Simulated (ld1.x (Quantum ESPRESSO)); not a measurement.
# F: generating and testing an RRKJ potential

Task: generate the file, and judge it by its errors in other configurations, its logarithmic derivatives, its ghosts and its cutoff.

Program: ld1.x (Quantum ESPRESSO) 7.5. Reference atom: PBEsol, scalar-relativistic, spherical and spin-unpolarised. All values are calculated.

## Step 1: Settings

Typed settings, in words:

| Quantity | Value |
| --- | --- |
| element | fluorine (F, Z = 9) |
| type | norm-conserving RRKJ (Kleinman–Bylander form) |
| frozen core | [He] |
| valence charge | 7 |
| reference configuration | 2s2 2p5 |
| partial waves | 2s (bound): rc 0.65 bohr; 2p (bound): rc 1.40 bohr; 3d channel at 0.1 Ry: rc 1.40 bohr |
| local potential | all-electron potential smoothed inside 0.75 bohr (lloc = -1) |
| core correction | a·sin(br)/r model core, default radius (core density twice the valence density) |

The nodes and maxima of the atom's own shells, from an earlier all-electron run, set the scale for the radii.

All-electron outer shells of the reference configuration (PBEsol, scalar-relativistic, ld1.x):

| shell | level (eV) | outermost node (bohr) | outermost maximum (bohr) |
| --- | --- | --- | --- |
| 1s | -661.16 | – | 0.11 |
| 2s | -29.72 | 0.24 | 0.76 |
| 2p | -11.05 | – | 0.71 |

## Step 2: Generation

File F.in:

```
 &input
   title='F', zed=9., rel=1, dft='PBESOL', iswitch=3,
   config='[He] 2s2 2p5 3d-2',
   nld=3, rlderiv=1.55, eminld=-4.0, emaxld=5.0, deld=0.02
 /
 &inputp
   pseudotype=2, tm=.false., lloc=-1, rcloc=0.75,
   nlcc=.true.,
   file_pseudopw='F.UPF', file_wfcaegen='ae.wfc', file_wfcncgen='nc.wfc', file_beta='beta', file_chi='chi'
 /
3
2S  1  0   2.00   0.00  0.65  0.65  0.0
2P  2  1   5.00   0.00  1.40  1.40  0.0
3D  3  2  -2.00   0.10  1.40  1.40  0.0
 &test
   configts(1)='2s2 2p5'
 /
```

Run with:

```
$ ld1.x < F.in > F.out
```

The output, F.out (without the banner and most projector matrices):

```text
     Program LD1 v.7.5
     --------------------------- All-electron run ----------------------------

     F
     scalar relativistic calculation

     atomic number is  9.00
     dft =PBESOL   lsd =0 sic =0 latt =0  beta=0.20 tr2=1.0E-14
     Exchange-correlation= PBESOL
                           (   1   4  10   8   0   0   0)
     mesh =1105 r(mesh) =  99.76081 a.u. xmin = -7.00 dx = 0.01250
     1 Ry =  13.60569312 eV, c = 137.03599908

     n l     nl                  e(Ry)          e(Ha)          e(eV)
     1 0     1S 1( 2.00)       -48.5945       -24.2973      -661.1624
     2 0     2S 1( 2.00)        -2.1844        -1.0922       -29.7204
     2 1     2P 1( 5.00)        -0.8123        -0.4061       -11.0517

     final scf error:  6.2E-15 reached in  22 iterations

     Etot =    -198.896219 Ry,     -99.448109 Ha,   -2706.120914 eV

     Ekin =     198.653027 Ry,      99.326514 Ha,    2702.812130 eV
     Encl =    -476.966171 Ry,    -238.483086 Ha,   -6489.455358 eV
     Eh   =      99.223089 Ry,      49.611545 Ha,    1349.998903 eV
     Exc  =     -19.806164 Ry,      -9.903082 Ha,    -269.476588 eV

     normalization and overlap integrals

     s(1S/1S) =  1.000000  <r> =   0.1767  <r2> =    0.0421  r(max) =   0.1139
     s(2S/2S) =  1.000000  <r> =   1.0060  <r2> =    1.2343  r(max) =   0.7617
     s(2P/2P) =  1.000000  <r> =   1.1047  <r2> =    1.6352  r(max) =   0.7066

     ------------------------ End of All-electron run ------------------------

     --------------------- Generating NC pseudopotential ---------------------

      Generating local potential from pseudized AE potential:
      Matching radius rcloc =   0.7500

      Local pseudo, rcloc= 0.743 Estimated cut-off energy=    43.97 Ry

      Computing core charge for nlcc:

       r > 0.28 : true rho core
       r < 0.28 : rho core = a sin(br)/r    a=  19.32  b=   8.93

      Integrated core pseudo-charge :   0.93

      Wfc   2S  rcut= 0.656  Estimated cut-off energy=      283.40 Ry
      This function has    0 nodes for 0 < r <    0.656

      Wfc   2P  rcut= 1.388  Estimated cut-off energy=       92.25 Ry
      This function has    0 nodes for 0 < r <    1.388

      Wfc   3D  rcut= 1.388  Estimated cut-off energy=      114.50 Ry
      This function has    0 nodes for 0 < r <    1.388

     ------------------- End of pseudopotential generation -------------------

     [... the all-electron block is printed once more ...]


     Computing logarithmic derivative in   1.54349
     Computing logarithmic derivative in   1.54349
     Computing the partial wave expansion
     R is outside the sphere for l=    0 j= 0.00
     R is outside the sphere for l=    1 j= 0.00
     R is outside the sphere for l=    2 j= 0.00

     ---------------------- Testing the pseudopotential ----------------------

     F
     scalar relativistic calculation

     atomic number is  9.00   valence charge is  7.00
     dft =PBESOL   lsd =0 sic =0 latt =0  beta=0.20 tr2=1.0E-14
     mesh =1105 r(mesh) =  99.76081 xmin = -7.00 dx = 0.01250

     n l     nl             e AE (Ry)        e PS (Ry)    De AE-PS (Ry)
     1 0     2S   1( 2.00)       -2.18441       -2.18447        0.00006
     2 1     2P   1( 5.00)       -0.81228       -0.81228        0.00000

     eps = 7.2E-17  iter =  4

     Etot =    -198.896219 Ry,     -99.448109 Ha,   -2706.120914 eV
     Etotps =   -50.040431 Ry,     -25.020216 Ha,    -680.834753 eV

     Ekin =      32.186759 Ry,      16.093379 Ha,     437.923160 eV
     Encl =    -110.949524 Ry,     -55.474762 Ha,   -1509.545173 eV
     Ehrt =      41.586856 Ry,      20.793428 Ha,     565.818004 eV
     Ecxc =     -11.621208 Ry,      -5.810604 Ha,    -158.114593 eV
     (Ecc =      -2.601658 Ry,      -1.300829 Ha,     -35.397358 eV)
     Epseu=      -1.243314 Ry,      -0.621657 Ha,     -16.916151 eV

     ---------------------- End of pseudopotential test ----------------------
```

Run time: 2.8 s. Hardware: 1 thread of Intel Xeon Platinum 8488C, shared host. This counts the later configuration tests of the new file too.

Partial waves on a coarse radial grid (AE all-electron, PS pseudo):

```
r (bohr)    2s AE   2s PS   2p AE   2p PS
   0.070  -0.4359  0.0413  0.0770  0.0261
   0.140  -0.3789  0.1082  0.2309  0.1013
   0.210  -0.1371  0.2143  0.3965  0.2164
   0.280   0.1465  0.3563  0.5456  0.3578
   0.350   0.4084  0.5165  0.6680  0.5096
   0.420   0.6244  0.6721  0.7621  0.6558
   0.490   0.7885  0.8051  0.8295  0.7829
   0.560   0.9035  0.9068  0.8732  0.8811
   0.630   0.9759  0.9760  0.8971  0.9456
   0.700   1.0134  1.0134  0.9050  0.9766
   0.770   1.0236  1.0236  0.9006  0.9782
   0.840   1.0129  1.0129  0.8866  0.9571
   0.910   0.9869  0.9869  0.8656  0.9212
   0.980   0.9501  0.9501  0.8397  0.8778
   1.050   0.9060  0.9060  0.8102  0.8328
   1.120   0.8574  0.8574  0.7785  0.7895
   1.190   0.8064  0.8064  0.7455  0.7496
   1.260   0.7546  0.7546  0.7118  0.7128
   1.330   0.7030  0.7030  0.6781  0.6782
   1.400   0.6527  0.6527  0.6448  0.6448
   1.470   0.6041  0.6041  0.6120  0.6120
   1.540   0.5577  0.5577  0.5802  0.5802
   1.610   0.5137  0.5137  0.5493  0.5493
   1.680   0.4722  0.4722  0.5195  0.5195
   1.750   0.4334  0.4334  0.4909  0.4909
   1.820   0.3971  0.3971  0.4636  0.4636
```

## Step 3: Transferability test

File F.test.in:

```
 &input
   title='F', zed=9., rel=1, dft='PBESOL', iswitch=2,
   config='[He] 2s2 2p5 3d-2'
 /
 &test
   file_pseudo='F.UPF', nconf=8,
   configts(1)='2s2 2p5',
   configts(2)='2s2 2p4',
   configts(3)='2s2 2p3',
   configts(4)='2s2 2p2',
   configts(5)='2s2 2p1',
   configts(6)='2s2 2p5.3',
   configts(7)='2s2 2p4.5',
   configts(8)='2s1 2p5'
 /
```

Run with:

```
$ ld1.x < F.test.in > F.test.out
```

F.test.out, the pseudopotential blocks:

```text
     ---------------------- Testing the pseudopotential ----------------------

     F
     scalar relativistic calculation

     atomic number is  9.00   valence charge is  7.00
     dft =PBESOL   lsd =0 sic =0 latt =0  beta=0.20 tr2=1.0E-14
     mesh =1105 r(mesh) =  99.76081 xmin = -7.00 dx = 0.01250

     n l     nl             e AE (Ry)        e PS (Ry)    De AE-PS (Ry)
     1 0     2S   1( 2.00)       -2.18441       -2.18447        0.00006
     2 1     2P   1( 5.00)       -0.81228       -0.81228        0.00000

     eps = 6.7E-15  iter = 11

     Etot =    -198.896219 Ry,     -99.448109 Ha,   -2706.120914 eV
     Etotps =   -50.040431 Ry,     -25.020216 Ha,    -680.834751 eV

     Ekin =      32.186759 Ry,      16.093379 Ha,     437.923160 eV
     Encl =    -110.949524 Ry,     -55.474762 Ha,   -1509.545170 eV
     Ehrt =      41.586856 Ry,      20.793428 Ha,     565.818003 eV
     Ecxc =     -11.621208 Ry,      -5.810604 Ha,    -158.114592 eV
     (Ecc =      -2.601658 Ry,      -1.300829 Ha,     -35.397358 eV)
     Epseu=      -1.243314 Ry,      -0.621657 Ha,     -16.916151 eV

     ---------------------- End of pseudopotential test ----------------------

     ---------------------- Testing the pseudopotential ----------------------

     F
     scalar relativistic calculation

     atomic number is  9.00   valence charge is  7.00
     dft =PBESOL   lsd =0 sic =0 latt =0  beta=0.20 tr2=1.0E-14
     mesh =1105 r(mesh) =  99.76081 xmin = -7.00 dx = 0.01250

     n l     nl             e AE (Ry)        e PS (Ry)    De AE-PS (Ry)
     1 0     2S   1( 2.00)       -3.46782       -3.47088        0.00305
     2 1     2P   1( 4.00)       -2.07413       -2.06903       -0.00510  !

     eps = 2.7E-15  iter = 10

     Etot =    -197.476466 Ry,     -98.738233 Ha,   -2686.804198 eV
     Etotps =   -48.622227 Ry,     -24.311114 Ha,    -661.539102 eV
     dEtot_ae =       1.419752 Ry
     dEtot_ps =       1.418204 Ry,   Delta E=       0.001548 Ry

     Ekin =      30.050327 Ry,      15.025163 Ha,     408.855525 eV
     Encl =    -100.463538 Ry,     -50.231769 Ha,   -1366.876066 eV
     Ehrt =      33.061155 Ry,      16.530578 Ha,     449.819935 eV
     Ecxc =     -10.591472 Ry,      -5.295736 Ha,    -144.104316 eV
     (Ecc =      -2.601658 Ry,      -1.300829 Ha,     -35.397358 eV)
     Epseu=      -0.678700 Ry,      -0.339350 Ha,      -9.234180 eV

     ---------------------- End of pseudopotential test ----------------------

     ---------------------- Testing the pseudopotential ----------------------

     F
     scalar relativistic calculation

     atomic number is  9.00   valence charge is  7.00
     dft =PBESOL   lsd =0 sic =0 latt =0  beta=0.20 tr2=1.0E-14
     mesh =1105 r(mesh) =  99.76081 xmin = -7.00 dx = 0.01250

     n l     nl             e AE (Ry)        e PS (Ry)    De AE-PS (Ry)
     1 0     2S   1( 2.00)       -4.97983       -4.97881       -0.00102
     2 1     2P   1( 3.00)       -3.59242       -3.56416       -0.02826  !

     eps = 2.1E-16  iter =  9

     Etot =    -194.663071 Ry,     -97.331535 Ha,   -2648.526004 eV
     Etotps =   -45.823245 Ry,     -22.911623 Ha,    -623.457015 eV
     dEtot_ae =       4.233148 Ry
     dEtot_ps =       4.217186 Ry,   Delta E=       0.015962 Ry

     Ekin =      26.435469 Ry,      13.217734 Ha,     359.672872 eV
     Encl =     -87.587277 Ry,     -43.793638 Ha,   -1191.685608 eV
     Ehrt =      24.446366 Ry,      12.223183 Ha,     332.609760 eV
     Ecxc =      -9.339119 Ry,      -4.669560 Ha,    -127.065192 eV
     (Ecc =      -2.601658 Ry,      -1.300829 Ha,     -35.397358 eV)
     Epseu=       0.221316 Ry,       0.110658 Ha,       3.011153 eV

     ---------------------- End of pseudopotential test ----------------------

     ---------------------- Testing the pseudopotential ----------------------

     F
     scalar relativistic calculation

     atomic number is  9.00   valence charge is  7.00
     dft =PBESOL   lsd =0 sic =0 latt =0  beta=0.20 tr2=1.0E-14
     mesh =1105 r(mesh) =  99.76081 xmin = -7.00 dx = 0.01250

     n l     nl             e AE (Ry)        e PS (Ry)    De AE-PS (Ry)
     1 0     2S   1( 2.00)       -6.68351       -6.66110       -0.02241  !
     2 1     2P   1( 2.00)       -5.33500       -5.24965       -0.08535  !

     eps = 1.0E-16  iter =  9

     Etot =    -190.217225 Ry,     -95.108612 Ha,   -2588.037188 eV
     Etotps =   -41.430511 Ry,     -20.715256 Ha,    -563.690822 eV
     dEtot_ae =       8.678994 Ry
     dEtot_ps =       8.609920 Ry,   Delta E=       0.069074 Ry

     Ekin =      21.333866 Ry,      10.666933 Ha,     290.262035 eV
     Encl =     -72.732621 Ry,     -36.366310 Ha,    -989.577715 eV
     Ehrt =      16.460642 Ry,       8.230321 Ha,     223.958442 eV
     Ecxc =      -7.941246 Ry,      -3.970623 Ha,    -108.046157 eV
     (Ecc =      -2.601658 Ry,      -1.300829 Ha,     -35.397358 eV)
     Epseu=       1.448847 Ry,       0.724424 Ha,      19.712573 eV

     ---------------------- End of pseudopotential test ----------------------

     ---------------------- Testing the pseudopotential ----------------------

     F
     scalar relativistic calculation

     atomic number is  9.00   valence charge is  7.00
     dft =PBESOL   lsd =0 sic =0 latt =0  beta=0.20 tr2=1.0E-14
     mesh =1105 r(mesh) =  99.76081 xmin = -7.00 dx = 0.01250

     n l     nl             e AE (Ry)        e PS (Ry)    De AE-PS (Ry)
     1 0     2S   1( 2.00)       -8.55411       -8.48165       -0.07246  !
     2 1     2P   1( 1.00)       -7.27887       -7.08599       -0.19287  !

     eps = 9.7E-15  iter =  8

     Etot =    -183.926283 Ry,     -91.963141 Ha,   -2502.444558 eV
     Etotps =   -35.273600 Ry,     -17.636800 Ha,    -479.921770 eV
     dEtot_ae =      14.969936 Ry
     dEtot_ps =      14.766832 Ry,   Delta E=       0.203104 Ry

     Ekin =      14.784133 Ry,       7.392066 Ha,     201.148373 eV
     Encl =     -56.212712 Ry,     -28.106356 Ha,    -764.812905 eV
     Ehrt =       9.639757 Ry,       4.819879 Ha,     131.155581 eV
     Ecxc =      -6.468524 Ry,      -3.234262 Ha,     -88.008757 eV
     (Ecc =      -2.601658 Ry,      -1.300829 Ha,     -35.397358 eV)
     Epseu=       2.983746 Ry,       1.491873 Ha,      40.595938 eV

     ---------------------- End of pseudopotential test ----------------------

     ---------------------- Testing the pseudopotential ----------------------

     F
     scalar relativistic calculation

     atomic number is  9.00   valence charge is  7.00
     dft =PBESOL   lsd =0 sic =0 latt =0  beta=0.20 tr2=1.0E-14
     mesh =1105 r(mesh) =  99.76081 xmin = -7.00 dx = 0.01250

     n l     nl             e AE (Ry)        e PS (Ry)    De AE-PS (Ry)
     1 0     2S   1( 2.00)       -1.85443       -1.85348       -0.00096
     2 1     2P   1( 5.30)       -0.49277       -0.49279        0.00002

     eps = 4.6E-15  iter = 12

     Etot =    -199.091187 Ry,     -99.545594 Ha,   -2708.773594 eV
     Etotps =   -50.235427 Ry,     -25.117714 Ha,    -683.487806 eV
     dEtot_ae =      -0.194968 Ry
     dEtot_ps =      -0.194996 Ry,   Delta E=       0.000028 Ry

     Ekin =      32.547236 Ry,      16.273618 Ha,     442.827699 eV
     Encl =    -113.536192 Ry,     -56.768096 Ha,   -1544.738586 eV
     Ehrt =      43.971979 Ry,      21.985989 Ha,     598.269247 eV
     Ecxc =     -11.871560 Ry,      -5.935780 Ha,    -161.520807 eV
     (Ecc =      -2.601658 Ry,      -1.300829 Ha,     -35.397358 eV)
     Epseu=      -1.346889 Ry,      -0.673445 Ha,     -18.325360 eV

     ---------------------- End of pseudopotential test ----------------------

     ---------------------- Testing the pseudopotential ----------------------

     F
     scalar relativistic calculation

     atomic number is  9.00   valence charge is  7.00
     dft =PBESOL   lsd =0 sic =0 latt =0  beta=0.20 tr2=1.0E-14
     mesh =1105 r(mesh) =  99.76081 xmin = -7.00 dx = 0.01250

     n l     nl             e AE (Ry)        e PS (Ry)    De AE-PS (Ry)
     1 0     2S   1( 2.00)       -2.79410       -2.79598        0.00188
     2 1     2P   1( 4.50)       -1.40819       -1.40701       -0.00118

     eps = 9.6E-17  iter = 12

     Etot =    -198.344238 Ry,     -99.172119 Ha,   -2698.610838 eV
     Etotps =   -49.488627 Ry,     -24.744314 Ha,    -673.327076 eV
     dEtot_ae =       0.551980 Ry
     dEtot_ps =       0.551804 Ry,   Delta E=       0.000177 Ry

     Ekin =      31.300727 Ry,      15.650363 Ha,     425.868080 eV
     Encl =    -106.038278 Ry,     -53.019139 Ha,   -1442.724265 eV
     Ehrt =      37.391784 Ry,      18.695892 Ha,     508.741139 eV
     Ecxc =     -11.139776 Ry,      -5.569888 Ha,    -151.564379 eV
     (Ecc =      -2.601658 Ry,      -1.300829 Ha,     -35.397358 eV)
     Epseu=      -1.003084 Ry,      -0.501542 Ha,     -13.647652 eV

     ---------------------- End of pseudopotential test ----------------------

     ---------------------- Testing the pseudopotential ----------------------

     F
     scalar relativistic calculation

     atomic number is  9.00   valence charge is  7.00
     dft =PBESOL   lsd =0 sic =0 latt =0  beta=0.20 tr2=1.0E-14
     mesh =1105 r(mesh) =  99.76081 xmin = -7.00 dx = 0.01250

     n l     nl             e AE (Ry)        e PS (Ry)    De AE-PS (Ry)
     1 0     2S   1( 1.00)       -3.48092       -3.49215        0.01123  !
     2 1     2P   1( 5.00)       -2.08348       -2.09008        0.00659  !

     eps = 7.4E-15  iter = 10

     Etot =    -196.080875 Ry,     -98.040438 Ha,   -2667.816219 eV
     Etotps =   -47.220264 Ry,     -23.610132 Ha,    -642.464419 eV
     dEtot_ae =       2.815343 Ry
     dEtot_ps =       2.820167 Ry,   Delta E=      -0.004824 Ry

     Ekin =      33.977865 Ry,      16.988933 Ha,     462.292408 eV
     Encl =    -100.333816 Ry,     -50.166908 Ha,   -1365.111114 eV
     Ehrt =      32.923987 Ry,      16.461993 Ha,     447.953659 eV
     Ecxc =     -10.562381 Ry,      -5.281191 Ha,    -143.708521 eV
     (Ecc =      -2.601658 Ry,      -1.300829 Ha,     -35.397358 eV)
     Epseu=      -3.225918 Ry,      -1.612959 Ha,     -43.890852 eV

     ---------------------- End of pseudopotential test ----------------------
```

Energies count from the reference configuration 2s2 2p5; the error is all-electron less pseudo.

```tsv
valence configuration	charge	ΔE all-electron (eV)	error AE − PS (meV)
2s2 2p4	+1	19.317	+21
2s2 2p3	+2	57.595	+217
2s2 2p2	+3	118.084	+940
2s2 2p1	+4	203.676	+2763
2s2 2p5.3	-0.3	-2.653	+0.4
2s2 2p4.5	+0.5	7.510	+2.4
2s1 2p5	+1	38.305	-66
```

## Step 4: Scattering by logarithmic derivatives

Taken from the files of the generation run. The phase is arctan(r·u′/u) with u = r·R, unwrapped, with energies in Ry. A pole is an energy at which the radial function vanishes at the test radius. The pseudo phase is shifted by a multiple of π to meet the all-electron one at the reference energy. Levels narrower than the energy grid can be missing from the poles. The last column is the largest difference on the grid between −1 and +1 Ry.

| channel | radius (bohr) | reference (Ry) | poles AE | poles PS | window around the reference with phases within 0.05 rad (Ry) | largest difference near zero (rad) |
| --- | --- | --- | --- | --- | --- | --- |
| s | 1.54 | -2.18 | -0.99 | -0.99 | the whole range | 0.001 |
| p | 1.54 | -0.81 | 0.35 | 0.37 | below 3.7 | 0.006 |
| d | 1.54 | 0.10 | none | none | the whole range | 0.000 |

Phases (rad) along the scan:

```
E (Ry)    p AE    p PS    d AE    d PS
 -4.00   1.205   1.206   1.305   1.305
 -3.52   1.168   1.169   1.294   1.294
 -3.04   1.115   1.117   1.282   1.282
 -2.56   1.033   1.035   1.269   1.269
 -2.08   0.885   0.888   1.253   1.253
 -1.60   0.552   0.556   1.235   1.235
 -1.12  -0.280  -0.279   1.214   1.214
 -0.64  -1.089  -1.089   1.188   1.188
 -0.16  -1.412  -1.410   1.158   1.158
  0.32  -1.563  -1.559   1.120   1.120
  0.80  -1.654  -1.648   1.072   1.072
  1.28  -1.721  -1.712   1.010   1.010
  1.76  -1.777  -1.766   0.925   0.925
  2.24  -1.831  -1.816   0.805   0.806
  2.72  -1.888  -1.866   0.628   0.630
  3.20  -1.954  -1.921   0.363   0.367
  3.68  -2.035  -1.986  -0.007  -0.001
  4.16  -2.143  -2.068  -0.419  -0.411
  4.64  -2.297  -2.175  -0.761  -0.752
```

## Step 5: Cutoff and ghost test in a Bessel basis

This step uses the generator's waves and projectors in a separate script. Basis: spherical Bessel functions vanishing at 20 bohr, q² up to the cutoff; potential fixed at the reference.

All-electron valence levels (Ry): 2s -2.1844, 2p -0.8123. The lowest levels of each channel (Ry) by cutoff; the last column sums, over occupied levels, occupation times the distance from the level at 400 Ry. A positive value at high cutoff is not a bound level.

```
cutoff (Ry)     s #1     p #1    d #1    f #1  Σ f·Δε (mRy)
          8  -1.7866  -0.0084  0.0807  0.1213        4815.1
         15  -1.8364  -0.1649  0.0807  0.1213        3932.9
         25  -1.8602  -0.4548  0.0807  0.1213        2436.0
         35  -1.9288  -0.6801  0.0807  0.1213        1172.1
         50  -2.0349  -0.7934  0.0807  0.1213         393.7
         70  -2.1128  -0.8119  0.0807  0.1213         145.1
        100  -2.1617  -0.8123  0.0807  0.1213          45.7
        120  -2.1741  -0.8123  0.0807  0.1213          20.9
        140  -2.1799  -0.8123  0.0807  0.1213           9.1
        180  -2.1835  -0.8123  0.0807  0.1213           2.0
        200  -2.1840  -0.8123  0.0807  0.1213           0.9
        260  -2.1844  -0.8123  0.0807  0.1213           0.1
        400  -2.1845  -0.8123  0.0807  0.1213           0.0
```

The sum stays within 10 mRy from 140 Ry and within 1 mRy from 200 Ry. The sum leaves out empty levels, which can need more. Ghost test: no level below the all-electron spectrum of its channel (s, p, d, f tested).

## Step 6: Results

| quantity | value |
| --- | --- |
| cutoffs for 10 and 1 mRy, occupied levels | 140 Ry and 200 Ry |
| bound ghosts | none found |
| largest test error (AE − PS) | +2763 meV, for 2s2 2p1 |
| largest phase difference near zero energy, channels read | 0.006 rad |

In words: By total energies transferability is poor: the largest error is 2763 meV on 203.7 eV, for 2s2 2p1. That test lies far up in energy; among those under 40 eV, nearer to bonding, the largest error is 66 meV. By its cutoff, 140 Ry for the looser tolerance, it is very hard. The slowest occupied level is 2s: taken alone it needs 200 Ry to come within 1 mRy, against 70 Ry for 2p. It is free of bound ghosts as far as tested. Near zero energy the phases of the channels with partial waves agree within 0.006 rad. These are tests on the free atom; a crystal test is still owed.
